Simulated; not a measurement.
The first iterations of a band of a periodic cell of 27 atoms, Mg12SiCl2O12 (surface MgO(111), adsorbate SiCl2).

All numbers below come from DFT PBE-D3(BJ), scalar-relativistic, plane waves, PAW. Settings: PAW set soft_1, cutoff 420 eV, k mesh 3x3x1, fermi-dirac smearing 0.02 eV, no spin polarisation.

| Item | Value |
| --- | --- |
| movable images | 5 |
| climbing image | yes |
| spring | 5.0 eV/Å² |
| optimiser | quadratic models (default) |
| start path | IDPP |
| force threshold | 0.05 eV/Å |
| iteration limit | 74 |
| end points | relaxed |
| atoms held | 1 to 8 |

Image 0:

```xyz
27
Lattice="5.3005 0.0000 0.0000 2.6502 4.5903 0.0000 0.0000 0.0000 17.4098" Properties=species:S:1:pos:R:3
Mg 0.000 0.000 1.000
O 3.975 3.825 2.082
Mg 1.325 2.295 1.000
O 2.650 1.530 2.082
Mg 2.650 0.000 1.000
O 6.626 3.825 2.082
Mg 3.975 2.295 1.000
O 5.300 1.530 2.082
Mg 5.293 3.066 3.493
O 1.327 2.296 4.641
Mg 3.974 0.764 3.496
O 0.016 -0.011 4.659
Mg 2.659 3.065 3.488
O 3.974 2.314 4.659
Mg 1.326 0.755 3.493
O 2.634 -0.009 4.666
Mg 2.672 1.526 5.965
O 3.966 0.759 7.104
Mg 3.994 3.836 6.410
O 5.411 2.979 7.245
Mg 5.272 1.514 5.958
O 1.310 0.901 7.245
Mg 6.633 3.846 5.965
O 2.574 3.016 7.281
Si 1.364 2.317 8.165
Cl 2.210 1.272 9.882
Cl 0.881 3.573 9.882
```

Image 6:

Only the atoms that move by more than 0.05 Å are listed.
```
Mg9 5.291 3.066 3.420
Mg11 3.975 0.765 3.428
Mg13 2.659 3.066 3.420
Mg15 1.325 0.754 3.420
Mg17 2.647 1.532 5.887
O18 3.975 0.765 7.029
Mg19 3.975 3.825 6.248
Mg21 5.303 1.532 5.887
Mg23 6.625 3.822 5.887
O24 2.563 3.010 7.224
Si25 1.325 2.295 8.034
Cl26 3.975 0.765 8.738
Cl27 1.325 2.295 10.049
```

| iteration | highest image above the first end (eV) | largest band force component (eV/Å) |
| --- | --- | --- |
| 1 | 0.601 | 1.287 |
| 2 | 0.442 | 1.048 |

**Question.** Does the band converge within its limit, and where does its top end?

**Answer.** The run ended unconverged. It ended after 7 iterations with the highest image 0.332 eV above the first end. The band didn't meet its force threshold, so its energies are provisional: the largest band force was still 4.26 eV/Å, and over the last iterations the top moved between 0.31 and 0.51 eV. Limits of this set-up: coarse k mesh, thin slab, slab without dipole correction, a typed lattice constant that wasn't relaxed here.

Time of the run: 9.1 min on 4 threads of Intel(R) Xeon(R) Platinum 8488C (Sapphire Rapids), on a shared host, peak memory 2.6 GiB.
